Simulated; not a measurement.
# C7H7O radical: geometry at several levels, part 2 of 2

The task, for C7H7O radical: geometry at several levels. Spin multiplicity 2.

Gaussian bases. The steps go on from the part before.

## 5. Relaxation, LDA/def2-SVP

input.yaml reads:

```yaml
crystal:
  periodic: [false, false, false]
  atoms:
    - { symbol: C, position_ang: [-2.88196902, -0.31181774, -0.15133331] }
    - { symbol: C, position_ang: [-1.39329486, -0.1489245, -0.05198061] }
    - { symbol: C, position_ang: [-0.54424867, -1.28453434, 0.08722421] }
    - { symbol: C, position_ang: [0.83164173, -1.15249698, 0.14142222] }
    - { symbol: C, position_ang: [1.47506068, 0.1590138, 0.06465911] }
    - { symbol: O, position_ang: [2.72281707, 0.29303775, 0.11571704] }
    - { symbol: C, position_ang: [0.57652737, 1.30522416, -0.07352947] }
    - { symbol: C, position_ang: [-0.79608837, 1.14279457, -0.12502767] }
    - { symbol: H, position_ang: [-3.23505394, -1.21148701, 0.39000616] }
    - { symbol: H, position_ang: [-3.19086145, -0.43342549, -1.21394658] }
    - { symbol: H, position_ang: [-3.42016245, 0.57402428, 0.23944754] }
    - { symbol: H, position_ang: [-1.00334392, -2.28474298, 0.14798816] }
    - { symbol: H, position_ang: [1.49471754, -2.02422348, 0.24839763] }
    - { symbol: H, position_ang: [1.0461014, 2.29888697, -0.12970285] }
    - { symbol: H, position_ang: [-1.45050311, 2.02362099, -0.2288016] }
magnetization:
  spin_polarized: true
  initial_magnetization: 1
basis:
  gaussian: { orbitals: def2-SVP }
hamiltonian:
  xc: lda
relax:
  f_tol: 0.004
  max_steps: 150
```

Launch:

```sh
$ dft run input.yaml --threads 4 --pin off --max-ram 10240MiB --backend cpu --events-out ev --progress --plain --runs-dir out
```

The program printed (excerpt; [...] marks lines left out):

```text
Warning: RAYON_NUM_THREADS=4 ignored (pool sized by the plan → 4); use --threads N
[...]
Functional definition: SPW92
[...]
1655 factors; their error is unknown
[...]
mean field -9329.43829174 eV, -342.8505335009 hartree, gradient 1.5e-5 eV, S^2 0.755593; 3 other end points of the search recorded, 0 dependent functions left out
[...]
reference -9329.43832377 eV, -342.8505346780 hartree; 29, 28 occupied and 118, 119 virtual orbitals, 1655 factors
relax step   1: F+E_penalty+E_count = -9329.43829174 eV  Δ(F+E_penalty+E_count) = +0.000e0 eV  max|allowed force component| = 8.132e-1 eV/Å  Δτ_max = 0.0000 Å  (87 SCF iters, accepted)
[...]
relax step   5: F+E_penalty+E_count = -9329.46641791 eV  Δ(F+E_penalty+E_count) = -1.186e-4 eV  max|allowed force component| = 9.277e-3 eV/Å  Δτ_max = 0.0036 Å  (29 SCF iters, accepted)
[...]
Atom 5 at     2.693861     0.289464     0.109840 Å, force    -0.000153     0.000048     0.000087 eV/Å
Atom 6 at     0.566421     1.294380    -0.073128 Å, force     0.000175     0.000084    -0.000216 eV/Å
Atom 7 at    -0.796798     1.134154    -0.124888 Å, force    -0.000468    -0.000137    -0.000189 eV/Å
Atom 8 at    -3.214487    -1.212748     0.388834 Å, force    -0.000116    -0.000070    -0.000002 eV/Å
Atom 9 at    -3.169653    -0.431264    -1.214528 Å, force     0.000274     0.000032     0.000077 eV/Å
Atom 10 at    -3.400516     0.579123     0.237617 Å, force    -0.000162    -0.000010    -0.000037 eV/Å
Atom 11 at    -1.011813    -2.277223     0.151737 Å, force     0.000032     0.000086    -0.000093 eV/Å
Atom 12 at     1.492896    -2.011711     0.249048 Å, force     0.000108     0.000133     0.000099 eV/Å
Atom 13 at     1.046849     2.286588    -0.126857 Å, force     0.000149    -0.000084     0.000116 eV/Å
Atom 14 at    -1.457234     2.015364    -0.223660 Å, force     0.000045    -0.000060    -0.000084 eV/Å
Dipole moment:    -0.925044    -0.101089    -0.060435 e Å
```

Run time: 10 s. Hardware: 4 threads of AMD EPYC 7R43 (Zen 3), shared host; peak memory 0.24 GiB.

Relaxation path:

```
step  energy from step 1 (eV)  largest force component (eV/Å)
   1                   0.0000                          0.8132
   2                  -0.0257                          0.2552
   3                  -0.0278                          0.0585
   4                  -0.0280                          0.0208
   5                  -0.0281                          0.0093
   6                  -0.0281                          0.0012
```

Step 1 is the start.

Before: Bond lengths (14 of 15 bonds, heavy atoms first): C1–C2 1.501 Å, C2–C3 1.425 Å, C3–C4 1.383 Å, C4–C5 1.463 Å, C5–O6 1.256 Å, C5–C7 1.463 Å, C2–C8 1.425 Å, C7–C8 1.383 Å, C1–H9 1.108 Å, C1–H10 1.113 Å, C1–H11 1.108 Å, C3–H12 1.102 Å, C4–H13 1.100 Å, C7–H14 1.100 Å. Angles (14 of 24 angles, heavy atoms first): C1–C2–C3 120.7°, C1–C2–C8 120.7°, C3–C2–C8 118.5°, C2–C3–C4 121.4°, C3–C4–C5 121.4°, C4–C5–O6 122.0°, C4–C5–C7 115.9°, O6–C5–C7 122.0°, C5–C7–C8 121.4°, C2–C8–C7 121.4°, C2–C1–H9 111.8°, C2–C1–H10 110.5°, C2–C1–H11 111.8°, C2–C3–H12 118.7°.

After: Bond lengths (14 of 15 bonds, heavy atoms first): C1–C2 1.482 Å, C2–C3 1.414 Å, C3–C4 1.374 Å, C4–C5 1.450 Å, C5–O6 1.246 Å, C5–C7 1.450 Å, C2–C8 1.414 Å, C7–C8 1.374 Å, C1–H9 1.110 Å, C1–H10 1.116 Å, C1–H11 1.110 Å, C3–H12 1.106 Å, C4–H13 1.104 Å, C7–H14 1.104 Å. Angles (14 of 24 angles, heavy atoms first): C1–C2–C3 120.7°, C1–C2–C8 120.7°, C3–C2–C8 118.6°, C2–C3–C4 121.3°, C3–C4–C5 121.4°, C4–C5–O6 122.0°, C4–C5–C7 116.1°, O6–C5–C7 122.0°, C5–C7–C8 121.4°, C2–C8–C7 121.3°, C2–C1–H9 112.0°, C2–C1–H10 110.6°, C2–C1–H11 112.0°, C2–C3–H12 118.5°.

## 6. Relaxation, PBE-D4/def2-SVP

Changes to input.yaml since step 5:

```diff
@@ -24,3 +24,4 @@
 hamiltonian:
-  xc: lda
+  xc: pbe
+  dispersion: d4
 relax:
```

Launch:

```sh
$ dft run input.yaml --threads 4 --pin off --max-ram 10240MiB --backend cpu --events-out ev --progress --plain --runs-dir out
```

The program printed (excerpt; [...] marks lines left out):

```text
Warning: RAYON_NUM_THREADS=4 ignored (pool sized by the plan → 4); use --threads N
[...]
Functional definition: PBE
[...]
1655 factors; their error is unknown
[...]
mean field -9400.59546334 eV, -345.4655113253 hartree, gradient 2.5e-5 eV, S^2 0.763669; 3 other end points of the search recorded, 0 dependent functions left out
[...]
reference -9400.59549769 eV, -345.4655125875 hartree; 29, 28 occupied and 118, 119 virtual orbitals, 1655 factors
relax step   1: F+E_penalty+E_count = -9400.98859387 eV  Δ(F+E_penalty+E_count) = +0.000e0 eV  max|allowed force component| = 2.782e-2 eV/Å  Δτ_max = 0.0000 Å  (91 SCF iters, accepted)
[...]
relax step   4: F+E_penalty+E_count = -9400.98870210 eV  Δ(F+E_penalty+E_count) = -7.344e-6 eV  max|allowed force component| = 7.020e-3 eV/Å  Δτ_max = 0.0005 Å  (29 SCF iters, accepted)
[...]
Atom 5 at     2.722289     0.292784     0.113974 Å, force    -0.000332    -0.000048     0.000179 eV/Å
Atom 6 at     0.576441     1.305535    -0.073330 Å, force    -0.000352     0.000219     0.000602 eV/Å
Atom 7 at    -0.796199     1.143068    -0.126666 Å, force     0.000144     0.000020    -0.000149 eV/Å
Atom 8 at    -3.234920    -1.211576     0.389618 Å, force     0.000170     0.000159    -0.000070 eV/Å
Atom 9 at    -3.191027    -0.433414    -1.214256 Å, force     0.000327     0.000041     0.000392 eV/Å
Atom 10 at    -3.420298     0.573915     0.239046 Å, force     0.000260    -0.000207    -0.000044 eV/Å
Atom 11 at    -1.004628    -2.284626     0.149705 Å, force    -0.000069     0.000182    -0.000039 eV/Å
Atom 12 at     1.496441    -2.023065     0.249990 Å, force     0.000004     0.000187     0.000061 eV/Å
Atom 13 at     1.048015     2.298405    -0.127966 Å, force    -0.000022    -0.000144     0.000085 eV/Å
Atom 14 at    -1.451682     2.023605    -0.227095 Å, force     0.000028    -0.000151    -0.000006 eV/Å
Dipole moment:    -0.887800    -0.096881    -0.056067 e Å
```

Run time: 16 s. Hardware: 4 threads of AMD EPYC 7R43 (Zen 3), shared host; peak memory 0.26 GiB.

The steps of the relaxation:

```csv
step,energy from step 1 (eV),largest force component (eV/Å)
1,0.0000,0.0278
2,0.0000,0.0260
3,-0.0001,0.0128
4,-0.0001,0.0070
5,-0.0001,0.0013
```

Step 1 is the start.

Before: Bond lengths (14 of 15 bonds, heavy atoms first): C1–C2 1.501 Å, C2–C3 1.425 Å, C3–C4 1.383 Å, C4–C5 1.463 Å, C5–O6 1.256 Å, C5–C7 1.463 Å, C2–C8 1.425 Å, C7–C8 1.383 Å, C1–H9 1.108 Å, C1–H10 1.113 Å, C1–H11 1.108 Å, C3–H12 1.102 Å, C4–H13 1.100 Å, C7–H14 1.100 Å. Angles (14 of 24 angles, heavy atoms first): C1–C2–C3 120.7°, C1–C2–C8 120.7°, C3–C2–C8 118.5°, C2–C3–C4 121.4°, C3–C4–C5 121.4°, C4–C5–O6 122.0°, C4–C5–C7 115.9°, O6–C5–C7 122.0°, C5–C7–C8 121.4°, C2–C8–C7 121.4°, C2–C1–H9 111.8°, C2–C1–H10 110.5°, C2–C1–H11 111.8°, C2–C3–H12 118.7°.

After: Bond lengths (14 of 15 bonds, heavy atoms first): C1–C2 1.500 Å, C2–C3 1.425 Å, C3–C4 1.383 Å, C4–C5 1.463 Å, C5–O6 1.256 Å, C5–C7 1.463 Å, C2–C8 1.425 Å, C7–C8 1.383 Å, C1–H9 1.108 Å, C1–H10 1.114 Å, C1–H11 1.108 Å, C3–H12 1.102 Å, C4–H13 1.101 Å, C7–H14 1.101 Å. Angles (14 of 24 angles, heavy atoms first): C1–C2–C3 120.7°, C1–C2–C8 120.7°, C3–C2–C8 118.6°, C2–C3–C4 121.3°, C3–C4–C5 121.4°, C4–C5–O6 122.0°, C4–C5–C7 116.0°, O6–C5–C7 122.0°, C5–C7–C8 121.4°, C2–C8–C7 121.3°, C2–C1–H9 111.9°, C2–C1–H10 110.6°, C2–C1–H11 111.9°, C2–C3–H12 118.7°.

## 7. The levels compared

```csv
level,C1–C2 (Å),C2–C3 (Å),C2–C8 (Å),rotational constants (MHz),dipole (D),CPU time
HF/STO-3G,1.5262,1.4243,1.4243,"5319.6, 1465.1, 1156.9",1.81,31 s
HF/6-31G*,1.5086,1.4140,1.4141,"5392, 1528.4, 1199.6",3.43,75 s
LDA/def2-SVP,1.4820,1.4142,1.4143,"5374.7, 1533.4, 1202.2",4.48,37 s
PBE-D4/def2-SVP,1.5004,1.4250,1.4251,"5302.6, 1507.6, 1182.7",4.30,60 s
```

Constants are for the commonest isotopes at the equilibrium geometry; times are CPU times of the relaxations.

## 8. Outcome

What follows sums up all 2 parts.

```
                quantity    value
C1–C2 at PBE-D4/def2-SVP  1.500 Å
C2–C3 at PBE-D4/def2-SVP  1.425 Å
C2–C8 at PBE-D4/def2-SVP  1.425 Å
```

The C1–C2 distance spreads over 0.044 Å, from LDA/def2-SVP (shortest) to HF/STO-3G. <S²> exceeds the pure value by up to 1.09: some mean fields break spin symmetry, which blurs their results.
